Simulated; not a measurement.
# MoTe2: the cell at several levels of theory, part 3 of 3

Plane waves. The steps go on from the part before.

### 4 PBEsol: cell and atoms

The cell of step 2 is the starting point.

input.yaml reads:

```yaml
crystal:
  lattice:
    - [3.5550790444, 0.0, 0.0]
    - [-1.7775395222, 3.0787887649, 0.0]
    - [0.0, 0.0, 31.5341825584]
  atoms:
    - { symbol: Mo, position: [0.3333333333, 0.6666666667, 0.2854045759] }
    - { symbol: Te, position: [0.6666666667, 0.3333333333, 0.3427368186] }
    - { symbol: Te, position: [0.6666666667, 0.3333333333, 0.2280723333] }
  periodic: [true, true, false]
kpoints:
  mp_grid: { grid: [12, 12, 1] }
hamiltonian:
  xc: pbesol
scf:
  occupations: { method: fermi_dirac, width: 0.02 }
relax:
  f_tol: 0.005
  cell: {}
```

Standard output:

```text
GPUs: using 1 of 1 available (devices: 1).
Engine: dft, x86_64-unknown-linux-gnu
Pseudopotentials: kind: paw
Pseudopotential: Mo, paw, valence charge 14, recommended cutoff 420 eV (normal), Mo.paw
Pseudopotential: Te, paw, valence charge 16, recommended cutoff 420 eV (normal), Te.paw
Functional definition: PBEsol
  exchange = pbesol_x
  correlation = pbesol_c
device memory: the entry about to start is reckoned to put 2.4 GiB on a device that reports 47.3 GiB free (of which the cap on the GPU budget leaves the run 18.0 GiB)
GPU: NVIDIA H100 80GB HBM3 (CUDA)
GPU FFT provider: cuFFT
GPU device: 0
GPU libraries: cuBLAS 13.8.2, cuFFT 12.4.0, cuSOLVER 12.3.4
Crystal: 3 atoms, lattice volume = 345.152 Å³
Basis set: ecut = 420 eV, 6639 PW (Γ), exchange–correlation on 48×48×432 points (8 copies of the dense FFT grid, shifted against one another)
Bands: 28, of which v1, the nominal top of the filled ones, is band 23 counted from 1 (22 counted from 0)
Symmetry: 12 space group operations
Space group: P-6m2 (ITA 187), of the structure as read, at distance tolerance 7.0e-5 Å
k-points: 19 of 144 (time reversal used)
Non-local potential: Mo, projectors of the file, l = 0: 3, l = 1: 2, l = 2: 2, l = 3: 1
Non-local potential: Te, projectors of the file, l = 0: 2, l = 1: 2, l = 2: 2, l = 3: 2
PAW form: soft (Blöchl's): semilocal exchange-correlation on the pseudo side does not see the compensation charge
PAW frozen core: Mo, regenerated for the run's functional, and the local potential with it (the file was generated under x = pbe(κ = 0.804, μ = 0.2195149727645171), c = pbe(β = 0.06672455060314922))
PAW frozen core: Te, regenerated for the run's functional, and the local potential with it (the file was generated under x = pbe(κ = 0.804, μ = 0.2195149727645171), c = pbe(β = 0.06672455060314922))
PAW one-centre angular grid: Mo, 590 points (default); XC on 64 Gauss nodes
PAW one-centre angular grid: Te, 590 points (default); XC on 64 Gauss nodes
Initial density: superposition of atomic densities (neutral atoms: chi_scale 0, normalization atom), corrected by the library's trained network
Initial wavefunctions: pseudopotential atomic-orbital guess
GPU buffer pool allocated for 124416 grid points (all kernels)
GPU transforms: local potential and band sums: pruned to the plane-wave sphere, on 24×24×216
Functional: x = pbesol(κ = 0.804, μ = 0.12345679012345678), c = pbesol(β = 0.046)
SCF iter   1: F=—  HF=-18701.237269 eV  |F-HF|=—  |Δ(HF+E_count)|=         —  Δρ=2.63e-3  dr2=1.34e-2  ethr=1.77e-3  ⟨swp⟩=18.2  Hψ=4231  notcnv=0
preconditioner: auto → Resta (q_TF=auto, 1.950 Å⁻¹)  ε∞=2.4  [insulator: Δε(μ)=1.100 eV  Ē_g=7.191 eV  σ=0.020 eV  W_gap=1.00  n_scr=18 (ndim 8)  ℏωp=8.5 eV  f_vac=0.755  D(μ)=0.00/eV (n_scr^D=0)  ε∞_Penn≈2.4  vacuum switching on, ρ_ref=3.8e-3 e/Å³]
SCF iter   2: F=—  HF=-18701.240269 eV  |F-HF|=—  |Δ(HF+E_count)|=   3.00e-3  Δρ=1.55e-3  dr2=1.38e-2  ethr=2.92e-5  ⟨swp⟩=4.6  Hψ=1469  notcnv=0
SCF iter   3: F=—  HF=-18701.241390 eV  |F-HF|=—  |Δ(HF+E_count)|=   1.12e-3  Δρ=1.22e-3  dr2=1.03e-2  ethr=2.92e-5  ⟨swp⟩=3.9  Hψ=935  notcnv=0
SCF iter   4: F=—  HF=-18701.241238 eV  |F-HF|=—  |Δ(HF+E_count)|=   1.52e-4  Δρ=1.90e-4  dr2=8.29e-5  ethr=2.25e-5  ⟨swp⟩=3.6  Hψ=818  notcnv=0
SCF iter   5: F=—  HF=-18701.241481 eV  |F-HF|=—  |Δ(HF+E_count)|=   2.43e-4  Δρ=5.85e-5  dr2=1.98e-5  ethr=1.80e-7  ⟨swp⟩=4.3  Hψ=1378  notcnv=0
SCF iter   6: F=—  HF=-18701.241482 eV  |F-HF|=—  |Δ(HF+E_count)|=   6.06e-7  Δρ=1.51e-5  dr2=8.27e-7  ethr=4.30e-8  ⟨swp⟩=3.5  Hψ=982  notcnv=0
SCF iter   7: F=-18701.241483 eV  HF=-18701.241483 eV  |F-HF|=5.43e-8  |Δ(HF+E_count)|=   1.34e-6  Δρ=3.86e-6  dr2=7.43e-8  ethr=2.17e-10  ⟨swp⟩=5.4  Hψ=2940  notcnv=0
SCF 1 converged in 7 iterations: F = -18701.241483 eV  dr2 = 7.43e-8
relax step   1: F+E_penalty+E_count = -18701.24148332 eV  Δ(F+E_penalty+E_count) = +0.000e0 eV  max|allowed force component| = 3.880e-1 eV/Å  Δτ_max = 0.0000 Å  P = -2.632 N/m  Ω = 345.152 Å³  fix = [c, alpha, beta]  reactions: c +0.000 N/m  (7 SCF iters, dr2 threshold 1.00e-7 eV, accepted)
device memory: the entry about to start is reckoned to put 2.3 GiB (of the 2.4 GiB reckoned in all, the device holds 0.1 GiB already) on a device that reports 54.2 GiB free (of which the cap on the GPU budget leaves the run 17.9 GiB)
GPU: NVIDIA H100 80GB HBM3 (CUDA)
GPU FFT provider: cuFFT
GPU device: 0
GPU libraries: cuBLAS 13.8.2, cuFFT 12.4.0, cuSOLVER 12.3.4
Crystal: 3 atoms, lattice volume = 331.715 Å³
Basis set: ecut = 420 eV, 6459 PW (Γ), exchange–correlation on 48×48×432 points (8 copies of the dense FFT grid, shifted against one another)
Initial density: handed on by an earlier stage of this run
Initial wavefunctions: those handed on with the density
GPU buffer pool allocated for 124416 grid points (all kernels)
GPU transforms: local potential and band sums: pruned to the plane-wave sphere, on 24×24×216
iter 1 solved again at ethr=2.11e-4 eV; its pass at ethr=3.10e-3 eV (dr2=9.71e-2 eV) is discarded
SCF iter   1: F=—  HF=-18701.220174 eV  |F-HF|=—  |Δ(HF+E_count)|=         —  Δρ=3.32e-3  dr2=9.67e-2  ethr=2.11e-4  ⟨swp⟩=2.5  Hψ=4019  notcnv=0
preconditioner: auto → Resta (q_TF=auto, 1.963 Å⁻¹)  ε∞=2.3  [insulator: Δε(μ)=1.103 eV  Ē_g=7.556 eV  σ=0.020 eV  W_gap=1.00  n_scr=18 (ndim 8)  ℏωp=8.6 eV  f_vac=0.757  D(μ)=0.00/eV (n_scr^D=0)  ε∞_Penn≈2.3  vacuum switching on, ρ_ref=4.1e-3 e/Å³]
SCF iter   2: F=—  HF=-18701.229673 eV  |F-HF|=—  |Δ(HF+E_count)|=   9.50e-3  Δρ=4.00e-3  dr2=1.72e-1  ethr=2.10e-4  ⟨swp⟩=4.3  Hψ=1072  notcnv=0
SCF iter   3: F=—  HF=-18701.208814 eV  |F-HF|=—  |Δ(HF+E_count)|=   2.09e-2  Δρ=1.09e-3  dr2=5.86e-3  ethr=2.10e-4  ⟨swp⟩=2.9  Hψ=969  notcnv=0  defer=19
SCF iter   4: F=—  HF=-18701.207831 eV  |F-HF|=—  |Δ(HF+E_count)|=   9.83e-4  Δρ=1.25e-4  dr2=5.83e-5  ethr=1.27e-5  ⟨swp⟩=3.5  Hψ=1133  notcnv=0  defer=19
SCF iter   5: F=—  HF=-18701.208099 eV  |F-HF|=—  |Δ(HF+E_count)|=   2.69e-4  Δρ=4.68e-5  dr2=4.39e-6  ethr=1.27e-7  ⟨swp⟩=3.6  Hψ=1104  notcnv=0  defer=19
SCF iter   6: F=—  HF=-18701.208100 eV  |F-HF|=—  |Δ(HF+E_count)|=   6.43e-7  Δρ=1.95e-5  dr2=2.08e-6  ethr=9.54e-9  ⟨swp⟩=3.6  Hψ=1222  notcnv=0  defer=19
SCF iter   7: F=-18701.208100 eV  HF=-18701.208100 eV  |F-HF|=4.73e-8  |Δ(HF+E_count)|=   3.90e-7  Δρ=4.16e-6  dr2=1.10e-7  ethr=6.52e-10  ⟨swp⟩=5.1  Hψ=2866  notcnv=0
SCF 2 converged in 7 iterations: F = -18701.208100 eV  dr2 = 1.10e-7
relax step   2: F+E_penalty+E_count = -18701.20809969 eV  Δ(F+E_penalty+E_count) = +3.338e-2 eV  max|allowed force component| = 1.048e0 eV/Å  Δτ_max = 0.0700 Å  P = +2.363 N/m  Ω = 331.715 Å³  energy of the carried Pulay correction = +5.462e-4 eV  fix = [c, alpha, beta]  (7 SCF iters, dr2 threshold 3.00e-7 eV, rejected (line search))
device memory: the entry about to start is reckoned to put 2.3 GiB (of the 2.4 GiB reckoned in all, the device holds 0.1 GiB already) on a device that reports 53.8 GiB free (of which the cap on the GPU budget leaves the run 17.9 GiB)
GPU: NVIDIA H100 80GB HBM3 (CUDA)
GPU FFT provider: cuFFT
GPU device: 0
GPU libraries: cuBLAS 13.8.2, cuFFT 12.4.0, cuSOLVER 12.3.4
Crystal: 3 atoms, lattice volume = 338.544 Å³
Basis set: ecut = 420 eV, 6603 PW (Γ), exchange–correlation on 48×48×432 points (8 copies of the dense FFT grid, shifted against one another)
GPU buffer pool allocated for 124416 grid points (all kernels)
GPU transforms: local potential and band sums: pruned to the plane-wave sphere, on 24×24×216
iter 1 solved again at ethr=1.26e-4 eV; its pass at ethr=3.10e-3 eV (dr2=5.80e-2 eV) is discarded
SCF iter   1: F=—  HF=-18701.278023 eV  |F-HF|=—  |Δ(HF+E_count)|=         —  Δρ=2.67e-3  dr2=5.75e-2  ethr=1.26e-4  ⟨swp⟩=2.2  Hψ=3955  notcnv=0
preconditioner: auto → Resta (q_TF=auto, 1.956 Å⁻¹)  ε∞=2.4  [insulator: Δε(μ)=1.159 eV  Ē_g=7.324 eV  σ=0.020 eV  W_gap=1.00  n_scr=18 (ndim 8)  ℏωp=8.6 eV  f_vac=0.753  D(μ)=0.00/eV (n_scr^D=0)  ε∞_Penn≈2.4  vacuum switching on, ρ_ref=3.9e-3 e/Å³]
SCF iter   2: F=—  HF=-18701.285252 eV  |F-HF|=—  |Δ(HF+E_count)|=   7.23e-3  Δρ=3.32e-3  dr2=1.25e-1  ethr=1.25e-4  ⟨swp⟩=4.2  Hψ=997  notcnv=0
SCF iter   3: F=—  HF=-18701.271559 eV  |F-HF|=—  |Δ(HF+E_count)|=   1.37e-2  Δρ=9.46e-4  dr2=5.61e-3  ethr=1.25e-4  ⟨swp⟩=3.3  Hψ=1011  notcnv=0
SCF iter   4: F=—  HF=-18701.270774 eV  |F-HF|=—  |Δ(HF+E_count)|=   7.84e-4  Δρ=9.91e-5  dr2=2.17e-5  ethr=1.22e-5  ⟨swp⟩=3.6  Hψ=1096  notcnv=0
SCF iter   5: F=—  HF=-18701.270665 eV  |F-HF|=—  |Δ(HF+E_count)|=   1.09e-4  Δρ=4.26e-5  dr2=5.20e-6  ethr=4.72e-8  ⟨swp⟩=3.7  Hψ=1329  notcnv=0
SCF iter   6: F=—  HF=-18701.271063 eV  |F-HF|=—  |Δ(HF+E_count)|=   3.98e-4  Δρ=1.61e-5  dr2=9.58e-7  ethr=1.13e-8  ⟨swp⟩=3.0  Hψ=1106  notcnv=0
SCF iter   7: F=—  HF=-18701.271063 eV  |F-HF|=—  |Δ(HF+E_count)|=   2.51e-7  Δρ=7.28e-6  dr2=1.90e-7  ethr=2.08e-9  ⟨swp⟩=2.9  Hψ=1130  notcnv=0
SCF iter   8: F=—  HF=-18701.271063 eV  |F-HF|=—  |Δ(HF+E_count)|=   2.91e-8  Δρ=1.88e-6  dr2=1.23e-8  ethr=4.13e-10  ⟨swp⟩=2.9  Hψ=1034  notcnv=0
SCF iter   9: F=—  HF=-18701.271063 eV  |F-HF|=—  |Δ(HF+E_count)|=  6.55e-10  Δρ=1.34e-7  dr2=5.36e-11  ethr=2.68e-11  ⟨swp⟩=3.0  Hψ=1154  notcnv=0
SCF iter  10: F=-18701.271063 eV  HF=-18701.271063 eV  |F-HF|=1.35e-10  |Δ(HF+E_count)|=  6.40e-10  Δρ=3.95e-8  dr2=8.80e-12  ethr=1.00e-12  ⟨swp⟩=11.5  Hψ=3963  notcnv=0
SCF 3 converged in 10 iterations: F = -18701.271063 eV  dr2 = 8.80e-12
relax step   3: F+E_penalty+E_count = -18701.27106276 eV  Δ(F+E_penalty+E_count) = -2.958e-2 eV  max|allowed force component| = 8.043e-2 eV/Å  Δτ_max = 0.0102 Å  P = -1.078 N/m  Ω = 338.544 Å³  energy of the carried Pulay correction = +2.659e-4 eV  fix = [c, alpha, beta]  reactions: c -0.000 N/m  (10 SCF iters, accepted)
[... 18 lines left out ...]
relax step   4: F+E_penalty+E_count = -18701.27660991 eV  Δ(F+E_penalty+E_count) = -5.547e-3 eV  max|allowed force component| = 3.848e-2 eV/Å  Δτ_max = 0.0115 Å  P = +0.176 N/m  Ω = 331.301 Å³  energy of the carried Pulay correction = +5.634e-4 eV  fix = [c, alpha, beta]  reactions: c +0.000 N/m  (6 SCF iters, dr2 threshold 3.00e-7 eV, accepted)
[... 17 lines left out ...]
relax step   5: F+E_penalty+E_count = -18701.27702909 eV  Δ(F+E_penalty+E_count) = -4.192e-4 eV  max|allowed force component| = 8.083e-3 eV/Å  Δτ_max = 0.0065 Å  P = +0.011 N/m  Ω = 332.848 Å³  energy of the carried Pulay correction = +4.993e-4 eV  fix = [c, alpha, beta]  reactions: c +0.000 N/m  (5 SCF iters, dr2 threshold 9.25e-8 eV, accepted)
[... 16 lines left out ...]
relax step   6: F+E_penalty+E_count = -18701.27703510 eV  Δ(F+E_penalty+E_count) = -6.003e-6 eV  max|allowed force component| = 2.405e-4 eV/Å  Δτ_max = 0.0006 Å  P = -0.000 N/m  Ω = 332.817 Å³  energy of the carried Pulay correction = +5.006e-4 eV  fix = [c, alpha, beta]  reactions: c -0.000 N/m  (5 SCF iters, dr2 threshold 4.08e-9 eV, accepted)
device memory: the entry about to start is reckoned to put 2.3 GiB on a device that reports 50.7 GiB free (of which the cap on the GPU budget leaves the run 18.0 GiB)
GPU: NVIDIA H100 80GB HBM3 (CUDA)
GPU FFT provider: cuFFT
GPU device: 0
GPU libraries: cuBLAS 13.8.2, cuFFT 12.4.0, cuSOLVER 12.3.4
Initial wavefunctions: pseudopotential atomic-orbital guess (no wavefunctions were taken with the density)
GPU buffer pool allocated for 124416 grid points (all kernels)
GPU transforms: local potential and band sums: pruned to the plane-wave sphere, on 24×24×216
iter 1 solved again at ethr=1.21e-7 eV; its pass at ethr=3.10e-3 eV (dr2=5.55e-5 eV) is discarded
SCF iter   1: F=—  HF=-18701.276266 eV  |F-HF|=—  |Δ(HF+E_count)|=         —  Δρ=2.02e-5  dr2=1.93e-7  ethr=1.21e-7  ⟨swp⟩=6.9  Hψ=6649  notcnv=0
SCF iter   2: F=—  HF=-18701.276520 eV  |F-HF|=—  |Δ(HF+E_count)|=   2.54e-4  Δρ=1.02e-5  dr2=6.34e-8  ethr=4.19e-10  ⟨swp⟩=3.9  Hψ=1319  notcnv=0
SCF iter   3: F=—  HF=-18701.276520 eV  |F-HF|=—  |Δ(HF+E_count)|=   6.67e-8  Δρ=5.03e-6  dr2=2.38e-7  ethr=1.38e-10  ⟨swp⟩=2.9  Hψ=1133  notcnv=0
SCF iter   4: F=—  HF=-18701.276520 eV  |F-HF|=—  |Δ(HF+E_count)|=   2.53e-8  Δρ=1.70e-6  dr2=4.31e-9  ethr=1.38e-10  ⟨swp⟩=3.3  Hψ=863  notcnv=0
SCF iter   5: F=—  HF=-18701.276520 eV  |F-HF|=—  |Δ(HF+E_count)|=  5.57e-10  Δρ=3.37e-7  dr2=3.23e-10  ethr=9.37e-12  ⟨swp⟩=3.4  Hψ=1017  notcnv=0
SCF iter   6: F=-18701.276520 eV  HF=-18701.276520 eV  |F-HF|=6.18e-11  |Δ(HF+E_count)|=  3.27e-11  Δρ=4.90e-8  dr2=1.56e-11  ethr=1.00e-12  ⟨swp⟩=11.0  Hψ=4693  notcnv=0
SCF 7 converged in 6 iterations: F = -18701.276520 eV  dr2 = 1.56e-11
relax step   7: F+E_penalty+E_count = -18701.27652047 eV  Δ(F+E_penalty+E_count) = +5.146e-4 eV  max|allowed force component| = 1.482e-4 eV/Å  Δτ_max = 0.0000 Å  P = +0.000 N/m  Ω = 332.817 Å³  fix = [c, alpha, beta]  reactions: c +0.000 N/m  stress off target by 1.50e-4 N/m on what of the cell is left free  SCF on the basis re-selected at this cell (its energy is not comparable with the rows above)  (6 SCF iters)
basis re-selected at this cell: Δ(F+E_penalty+E_count) = +5.146e-4 eV, ΔP = +0.001 N/m vs the last step (what re-selecting the basis moved, of the pressure what is left beyond the Pulay correction that the steps carried, after the strain that the cell walked since its last selection, with what the two solves' SCF thresholds leave and, on support functions, any second-order correction that the steps lacked; it is no measure of the basis error at this ecutwfc). This SCF's stress stands 1.50e-4 N/m from its target on what of the cell is left free (relax.cell.stress_2d_tol is 5.00e-2 N/m) and its largest allowed force component is 1.48e-4 eV/Å (relax.f_tol is 5.00e-3 eV/Å): within both
SCF converged after 6 iterations
Free energy (F): -18701.276520 eV
Harris-Foulkes:  -18701.276520 eV  (|F-HF|=6.18e-11)
Internal energy: -18701.276520 eV  (E = F + TS)
E sigma→0 (E₀):  -18701.276520 eV
Fermi energy:    -4.325492 eV
--- Per-component energies (eV) ---
  E_band       = -1362.117573
  E_kinetic    = 805.813284
  E_local      = -113011.900332  (includes V_loc(G=0)·N_el)
  E_nonlocal   = -469.561088
  E_hartree    = 56329.415726
  E_xc         = -430.153312
  E_vxc        = -438.131159  (∫ρ·V_xc dr)
  E_paw        = -12314.379110  (= ΣΔE_a)
  E_vpaw       = -907.169634  (= ΣTr[D̂ρ^β])
  E_aug_tail   = -0.000315  (compensation charges beyond the density's cutoff)
  E_ewald      = 50388.529698
  E_core_change = 0.958930  (= ΣΔE_core)
  E_smearing   = -0.000000  (= −TS)
  E_closure    = 0.000000  (closes the sum)
  Σ components = -18701.276520   (vs F -18701.276520, Δ=0.00e0)
--- Forces (eV/Å), atoms counted from 1 ---
  atom   1  Mo     0.00000000    -0.00000000     0.00000000
  atom   2  Te    -0.00000000     0.00000000    -0.00014818
  atom   3  Te    -0.00000000     0.00000000     0.00014818
  max |Σ_I F_I| component: 4.16e-17 eV/Å
--- 2D stress c σ (N/m, compression-positive) ---
        0.000150       0.000000      -0.000000
       -0.000000       0.000150      -0.000000
       -0.000000      -0.000000       0.000000
  P = ½ c Tr σ = 0.0001 N/m
--- Band table (eV; the first three rows and the last of 19) ---
  k-point 0: bands = ["-65.4610", "-41.3699", "-41.3699", "-41.3576", "-41.3576", "-41.2970", "-41.2970", "-41.2854", "-41.2854", "-41.2734", "-41.2642", "-39.6710", "-39.4908", "-39.4908", "-17.7156", "-16.7519", "-10.0371", "-6.7746", "-6.5581", "-6.5581", "-5.7536", "-5.7536", "-5.4936", "-1.6541 (-1.6541°)", "-1.6541 (-1.6541°)", "-1.3572", "-1.3572", "-0.6171"]
  k-point 1: bands = ["-65.4604", "-41.3691", "-41.3681", "-41.3588", "-41.3560", "-41.2977", "-41.2974", "-41.2876", "-41.2855", "-41.2727", "-41.2633", "-39.6657", "-39.5013", "-39.4927", "-17.6147", "-16.6816", "-9.9266", "-6.9477", "-6.7789", "-6.4739", "-5.8861", "-5.6810", "-5.4944", "-2.0778", "-1.9603", "-1.5803 (-1.5803°)", "-1.5727", "-0.4461"]
  k-point 2: bands = ["-65.4584", "-41.3671", "-41.3633", "-41.3625", "-41.3518", "-41.2994", "-41.2985", "-41.2932", "-41.2859", "-41.2709", "-41.2610", "-39.6512", "-39.5297", "-39.4980", "-17.3211", "-16.4773", "-9.6216", "-7.3678", "-7.3490", "-6.2351", "-6.2115", "-5.7446", "-5.5562", "-2.8842", "-2.6298", "-2.0895", "-1.3977", "-0.1294"]
  k-point 18: bands = ["-65.4493", "-41.3757", "-41.3503", "-41.3444", "-41.3438", "-41.3191", "-41.3063", "-41.2919", "-41.2915", "-41.2657", "-41.2501", "-39.6171", "-39.5837", "-39.5702", "-15.2549", "-15.0697", "-9.5862", "-9.4209", "-8.8560", "-7.9781", "-7.8624", "-6.6999", "-4.9267", "-3.7235", "-3.0730", "-2.2474", "-0.6531", "0.2372"]
  ° read free of the cell's end (the report's vacuum.weakly_bound_levels)
--- Relaxed structure (6 steps of the walk, 5 accepted, 1 SCFs on fresh bases) ---
  F+E_penalty+E_count = -18701.27652047 eV   max|allowed force component| = 1.482e-4 eV/Å   (the final SCF, on the basis selected at the relaxed cell)
  cell:  # Å, volume = 332.8174 Å³
    - [3.4909765323745097, -7.116808477925048e-18, 1.3108536224867927e-129]
    - [-1.7454882661872548, 3.023274361051634, 4.823649615641834e-129]
    - [1.1627504458454664e-128, 5.611888618870447e-128, 31.5341825584]
  atoms:
    - { symbol: Mo, position: [0.3333333333333333, 0.6666666666666666, 0.28540457593333335] }
    - { symbol: Te, position: [0.6666666666666665, 0.3333333333333333, 0.3425937692482664] }
    - { symbol: Te, position: [0.6666666666666665, 0.3333333333333333, 0.22821538261840027] }
Placement plan
  configuration  device+cpu-analysis
  routing        request  (explicit front-end backend request)
  backend        cuda
  device         0  NVIDIA H100 80GB HBM3
  GPUs           using 1 of 1 available (devices: 1)
  precision      basis.precision auto
  lane           unpolarized · complex
  threads        3 (unpinned: --pin off)
  calibration    none: no built-in memory-bandwidth figures match this CPU's name
  slots          1 (one a pencil batch), allotted ahead of the run's memory admissions
  pencils        in batches of 32, up to order 112
  max ram        36.90 GiB (override, f = 0.88, none typed); plans aim at 33.54 GiB
  max vram       18.00 GiB (override)
  phases
    scf            device
    dense_eigh     device
    forces_stress  device
  fallbacks
    density_cutoff_stress        host — no device kernel
    force_stress_xc_reevaluation host — on the device where it can take copies there, else on the host; finer_xc_grid_close says which and why
    other_force_stress_terms     host — no device kernel
  kind                      count      payload host-blocked
  setup_upload                 14     28.5 MiB       0.007s
  buffer_upload              7563     1.09 GiB       0.518s
  buffer_download             765    138.5 MiB       0.115s
  xc_evaluation               349     70.2 MiB       0.072s
  one_centre_xc               106      5.9 MiB       0.005s
  density_spectrum_g0          59        944 B       0.029s
  norm_readback              2552     16.0 MiB       0.523s
  ritz_readback               162      1.6 MiB       0.042s
  host_view                   107    465.5 KiB       0.006s
  aug_readback                152      6.5 MiB       0.036s
  total                     11829     1.36 GiB       1.353s
Peak device memory allocated by the engine, per device (the device's total in use is higher: libraries, any emulation workspace, the driver and other processes add to it):
  device         0  1.71 GiB
```

It took 41 s on 1 × GPU with 3 threads of an x86-64 CPU, shared host; peak host memory 1.2 GiB.

The path of the relaxation:

```csv
step,energy change (meV/atom),largest force (eV/Å)
1,0.0,0.3880
2,11.1,1.0476
3,-9.9,0.0804
4,-11.7,0.0385
5,-11.8,0.0081
6,-11.9,0.0002
7,-11.7,0.0001
```

The table lists every geometry solved, with passes on a fresh basis, whose energies don't compare exactly with the rows above.

|  | before | after | change |
| --- | --- | --- | --- |
| a (Å) | 3.555 | 3.491 | -1.80 % |
| area (Å²/atom) | 3.648 | 3.518 | -3.57 % |
| shortest distance (Å) | 2.735 | 2.705 | -1.12 % |
| thickness (Å) | 3.616 | 3.607 | -0.009 Å |

### 5 The cells side by side

The summary covers parts 1 to 3.

```
 level  a (Å)  area (Å²/atom)  SCF geometries
   PBE  3.555           3.648               7
r2SCAN  3.561           3.661               5
PBEsol  3.491           3.518               7
```

From the start to the first minimum the area moved by -19.4 %. PBEsol gives the smallest cell and r2SCAN the largest; they differ by 4.1 % in area, a mean of 2.0 % in length. The meshes differ: PBE 6×6×1, r2SCAN 12×12×1, PBEsol 12×12×1.
